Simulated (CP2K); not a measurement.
# CH2FI (fluoroiodomethane) at PBE0/TZV2P-MOLOPT-PBE0-GTH (core potential)

What is the vertical ionisation energy of CH2FI (fluoroiodomethane) at PBE0/TZV2P-MOLOPT-PBE0-GTH (core potential)? 

The results are computed with CP2K 2026.2.

4 further runs of the same task are left out: 2 that didn't finish, 2 set aside as unsound or not needed.

**1. Starting point**

CH2FI: 5 atoms, total charge 0, spin state singlet. As SMILES, `FCI`. The coordinates come from a PBE0-D4/def2-TZVP relaxation.

Bond lengths: F1–C2 1.353 Å, C2–I3 2.142 Å, C2–H4 1.088 Å, C2–H5 1.088 Å. Angles: F1–C2–I3 111.0°, F1–C2–H4 109.9°, F1–C2–H5 109.9°, I3–C2–H4 106.6°, I3–C2–H5 106.6°, H4–C2–H5 112.7°.

**2. A single-point energy at PBE0/TZV2P-MOLOPT-PBE0-GTH (core potential)**

qs.inp reads:

```
&GLOBAL
  PROJECT_NAME qs
  RUN_TYPE ENERGY
  PRINT_LEVEL MEDIUM
&END GLOBAL

&FORCE_EVAL
  METHOD QUICKSTEP
  &DFT
    BASIS_SET_FILE_NAME BASIS_MOLOPT_UZH
    BASIS_SET_FILE_NAME BASIS_ADMM_UZH
    POTENTIAL_FILE_NAME POTENTIAL_UZH
    CHARGE 0
    MULTIPLICITY 1
    &QS
      METHOD GPW
      EPS_DEFAULT 1.0E-10
    &END QS
    &MGRID
      CUTOFF 400
      REL_CUTOFF 50
      NGRIDS 4
    &END MGRID
    &POISSON
      PERIODIC NONE
      POISSON_SOLVER MULTIPOLE
    &END POISSON
    &SCF
      SCF_GUESS ATOMIC
      EPS_SCF 1.0E-06
      MAX_SCF 150
      ADDED_MOS 3
      &DIAGONALIZATION
        ALGORITHM STANDARD
      &END DIAGONALIZATION
      &MIXING
        METHOD DIRECT_P_MIXING
        ALPHA 0.4
      &END MIXING
    &END SCF
    # exchange and correlation
    &XC
      &XC_FUNCTIONAL
        &PBE
          SCALE_X 0.75
          SCALE_C 1.0
        &END PBE
      &END XC_FUNCTIONAL
      # exact exchange
      &HF
        FRACTION 0.25
        &SCREENING
          EPS_SCHWARZ 1.0E-09
          SCREEN_ON_INITIAL_P F
        &END SCREENING
        &INTERACTION_POTENTIAL
          POTENTIAL_TYPE COULOMB
        &END INTERACTION_POTENTIAL
        &MEMORY
          MAX_MEMORY 1050
        &END MEMORY
      &END HF
    &END XC
    &AUXILIARY_DENSITY_MATRIX_METHOD
      ADMM_TYPE ADMMS
      EXCH_CORRECTION_FUNC PBEX
    &END AUXILIARY_DENSITY_MATRIX_METHOD
    &PRINT
      &MOMENTS
        PERIODIC F
        REFERENCE COM
        MAX_MOMENT 1
      &END MOMENTS
      &MO ON
        ENERGIES T
        OCCUPATION_NUMBERS T
        NDIGITS 6
        &EACH
          QS_SCF 0
        &END EACH
        ADD_LAST NUMERIC
      &END MO
      &HIRSHFELD OFF
      &END HIRSHFELD
    &END PRINT
  &END DFT
  # atoms, cell and kinds
  &SUBSYS
    &CELL
      ABC [angstrom] 9.8 8.8 9
      PERIODIC NONE
    &END CELL
    &COORD
      F      1.196300     0.710900    -0.175500
      C      0.160600    -0.114100     0.103400
      I     -1.632300     0.547900    -0.864200
      H      0.368100    -1.112000    -0.277200
      H     -0.042700    -0.106200     1.172200
    &END COORD
    &TOPOLOGY
      &CENTER_COORDINATES
      &END CENTER_COORDINATES
    &END TOPOLOGY
    &KIND F
      BASIS_SET ORB TZV2P-MOLOPT-PBE0-GTH-q7
      BASIS_SET AUX_FIT admm-tzp-q7
      POTENTIAL GTH-PBE0-q7
    &END KIND
    &KIND C
      BASIS_SET ORB TZV2P-MOLOPT-PBE0-GTH-q4
      BASIS_SET AUX_FIT admm-tzp-q4
      POTENTIAL GTH-PBE0-q4
    &END KIND
    &KIND I
      BASIS_SET ORB TZV2P-MOLOPT-PBE0-GTH-q7
      BASIS_SET AUX_FIT admm-tzp-q7
      POTENTIAL GTH-PBE0-q7
    &END KIND
    &KIND H
      BASIS_SET ORB TZV2P-MOLOPT-PBE0-GTH-q1
      BASIS_SET AUX_FIT admm-tzp-q1
      POTENTIAL GTH-PBE0-q1
    &END KIND
  &END SUBSYS
&END FORCE_EVAL
```

Launch:

```sh
$ OMP_NUM_THREADS=1 cp2k.psmp qs.inp > qs.out
```

Standard output:

```text
CP2K| version string:                                       CP2K version 2026.2
[...]
 GLOBAL| Method name                                                        CP2K
[...]
 GLOBAL| Run type                                                         ENERGY
[...]
 DFT| Spin restricted Kohn-Sham (RKS) calculation                            RKS
 DFT| Multiplicity                                                             1
[...]
 DFT| Charge                                                                   0
[...]
 FUNCTIONAL| PBE:
 QS| Method:                                                                 GPW
[...]
 QS| Density cutoff [a.u.]:                                                200.0
[...]
 QS| Relative density cutoff [a.u.]:                                        25.0
[...]
                             - Atoms:                                          5
[...]
                             - Spherical basis functions:                    115
[...]
 Number of electrons:                                                         20
[...]
     1 P_Mix/Diag. 0.40E+00    2.6     0.99957068       -41.0300685841 -4.10E+01
[...]
    15 DIIS/Diag.  0.12E-05    1.6     0.00000034       -42.5729896728 -5.15E-12
  *** SCF run converged in    15 steps ***
[...]
  Overlap energy of the core charge distribution:               0.00000075179429
  Self energy of the core charge distribution:               -106.52173987392484
  Core Hamiltonian energy:                                     28.22814417439189
  Hartree energy:                                              45.04001144798646
  Exchange-correlation energy:                                 -7.18535877190132
  Hartree-Fock Exchange energy:                                -2.13404740114174
  Total energy:                                               -42.57298967279528
[...]
                     Mulliken Population Analysis
 #  Atom  Element  Kind  Atomic population                           Net charge
       1     F        1          7.220556                             -0.220556
       2     C        2          3.940954                              0.059046
       3     I        3          7.032698                             -0.032698
       4     H        4          0.903213                              0.096787
       5     H        4          0.902579                              0.097421
 # Total charge                             20.000000                  0.000000
[...]
  Dipole moment [Debye]
    X=  0.1464120E+00 Y= -0.1370012E+01 Z=  0.1015119E+01  Total=      1.7113839
 ENERGY| Total FORCE_EVAL ( QS ) energy [hartree]            -42.572989672795281
[...]
```

It took 27 s on 1 thread of Arm Neoverse V2, shared host; peak memory 0.78 GiB.

**3. The doublet cation at the same level**

molecule.xyz reads:

```xyz
5

F      1.196300     0.710900    -0.175500
C      0.160600    -0.114100     0.103400
I     -1.632300     0.547900    -0.864200
H      0.368100    -1.112000    -0.277200
H     -0.042700    -0.106200     1.172200
```

molecule.inp reads:

```
&GLOBAL
   PROJECT molecule
   RUN_TYPE ENERGY
   PRINT_LEVEL MEDIUM
&END GLOBAL

&FORCE_EVAL
   METHOD QS
   &DFT
      BASIS_SET_FILE_NAME BASIS_MOLOPT_UZH
      BASIS_SET_FILE_NAME BASIS_ADMM_UZH
      POTENTIAL_FILE_NAME POTENTIAL_UZH
      CHARGE 1
      MULTIPLICITY 2
      UKS T
      &QS
         METHOD GPW
         EPS_DEFAULT 1.0E-10
      &END QS
      &MGRID
         CUTOFF 400
         REL_CUTOFF 50
         NGRIDS 4
      &END MGRID
      &POISSON
         PERIODIC NONE
         POISSON_SOLVER MULTIPOLE
      &END POISSON
      &SCF
         SCF_GUESS ATOMIC
         EPS_SCF 1.0E-06
         MAX_SCF 40
         &OT
            MINIMIZER CG
            PRECONDITIONER FULL_ALL
         &END OT
         &OUTER_SCF
            EPS_SCF 1.0E-06
            MAX_SCF 5
         &END OUTER_SCF
      &END SCF
      &XC
         &XC_FUNCTIONAL
            &PBE
               SCALE_X 0.75
               SCALE_C 1.0
            &END PBE
         &END XC_FUNCTIONAL
         &HF
            FRACTION 0.25
            &SCREENING
               EPS_SCHWARZ 1.0E-09
            &END SCREENING
            &MEMORY
               MAX_MEMORY 1050
            &END MEMORY
         &END HF
      &END XC
      &AUXILIARY_DENSITY_MATRIX_METHOD
         ADMM_TYPE ADMMS
         EXCH_CORRECTION_FUNC PBEX
      &END AUXILIARY_DENSITY_MATRIX_METHOD
      &PRINT
         &MOMENTS
            PERIODIC F
            REFERENCE COM
            MAX_MOMENT 1
         &END MOMENTS
         &MO_CUBES
            NLUMO 5
            NHOMO -1
            WRITE_CUBE F
         &END MO_CUBES
         &HIRSHFELD OFF
         &END HIRSHFELD
      &END PRINT
   &END DFT
   &SUBSYS
      &CELL
         ABC 9.8 8.8 9
         PERIODIC NONE
      &END CELL
      &TOPOLOGY
         COORD_FILE_NAME molecule.xyz
         COORD_FILE_FORMAT XYZ
         &CENTER_COORDINATES
         &END CENTER_COORDINATES
      &END TOPOLOGY
      &KIND F
         BASIS_SET ORB TZV2P-MOLOPT-PBE0-GTH-q7
         BASIS_SET AUX_FIT admm-tzp-q7
         POTENTIAL GTH-PBE0-q7
      &END KIND
      &KIND C
         BASIS_SET ORB TZV2P-MOLOPT-PBE0-GTH-q4
         BASIS_SET AUX_FIT admm-tzp-q4
         POTENTIAL GTH-PBE0-q4
      &END KIND
      &KIND I
         BASIS_SET ORB TZV2P-MOLOPT-PBE0-GTH-q7
         BASIS_SET AUX_FIT admm-tzp-q7
         POTENTIAL GTH-PBE0-q7
      &END KIND
      &KIND H
         BASIS_SET ORB TZV2P-MOLOPT-PBE0-GTH-q1
         BASIS_SET AUX_FIT admm-tzp-q1
         POTENTIAL GTH-PBE0-q1
      &END KIND
   &END SUBSYS
&END FORCE_EVAL
```

Launch:

```sh
$ OMP_NUM_THREADS=1 cp2k.psmp -i molecule.inp > molecule.out 2>&1
```

Standard output, shortened:

```text
CP2K| version string:                                       CP2K version 2026.2
[...]
 GLOBAL| Method name                                                        CP2K
[...]
 GLOBAL| Run type                                                         ENERGY
[...]
 DFT| Spin unrestricted (spin-polarized) Kohn-Sham calculation               UKS
 DFT| Multiplicity                                                             2
[...]
 DFT| Charge                                                                   1
[...]
 FUNCTIONAL| PBE:
 QS| Method:                                                                 GPW
[...]
 QS| Density cutoff [a.u.]:                                                200.0
[...]
 QS| Relative density cutoff [a.u.]:                                        25.0
[...]
                             - Atoms:                                          5
[...]
                             - Spherical basis functions:                    115
[...]
 Number of electrons:                                                         10
[...]
     1 OT CG       0.15E+00    5.0     0.07997845       -40.4547335301 -4.05E+01
[...]
     8 OT CG       0.62E+00    4.1     0.00000054       -42.2059392095 -1.27E-09
  *** SCF run converged in     8 steps ***
[...]
  Overlap energy of the core charge distribution:               0.00000075179429
  Self energy of the core charge distribution:               -106.52173987392484
  Core Hamiltonian energy:                                     27.91503105334376
  Hartree energy:                                              45.42489471562219
  Exchange-correlation energy:                                 -6.95760280040758
  Hartree-Fock Exchange energy:                                -2.06652305596368
  Total energy:                                               -42.20593920953584
[...]
                     Mulliken Population Analysis
 #  Atom  Element  Kind  Atomic population (alpha,beta) Net charge  Spin moment
       1     F        1         3.575340     3.572978    -0.148318     0.002361
       2     C        2         1.938689     1.970806     0.090505    -0.032117
       3     I        3         3.620296     2.627477     0.752227     0.992818
[...]
  Dipole moment [Debye]
    X= -0.1990380E+00 Y= -0.1771907E+01 Z=  0.1187271E+01  Total=      2.1421677
[...]
 HOMO - LUMO gap [eV] :    2.596232
 ENERGY| Total FORCE_EVAL ( QS ) energy [hartree]            -42.205939209535842
[...]
```

Run time: 5.7 min. Hardware: 1 thread of Arm Neoverse V2, shared host; peak memory 1 GiB.

**4. What came out**

Level: PBE0/TZV2P-MOLOPT-PBE0-GTH (core potential).

| quantity | value |
| --- | --- |
| singlet CH2FI: total energy | -42.57299 Eh |
| singlet CH2FI: dipole moment | 1.71 D |
| singlet CH2FI: HOMO energy | -7.60 eV |
| singlet CH2FI: LUMO energy | -1.11 eV |
| singlet CH2FI: HOMO–LUMO gap | 6.49 eV |
| doublet cation: total energy | -42.20594 Eh |
| doublet cation: HOMO energy (highest over α and β) | -14.89 eV |
| doublet cation: LUMO energy (lowest over α and β) | -12.30 eV |
| doublet cation: ⟨S²⟩ | 0.754 |
| vertical ionisation energy (to the doublet cation) | 9.988 eV |

What this shows: The vertical ionisation energy comes to 9.99 eV (230 kcal/mol). −ε(HOMO) before ionisation, 7.60 eV, is 2.39 eV below this ionisation energy.
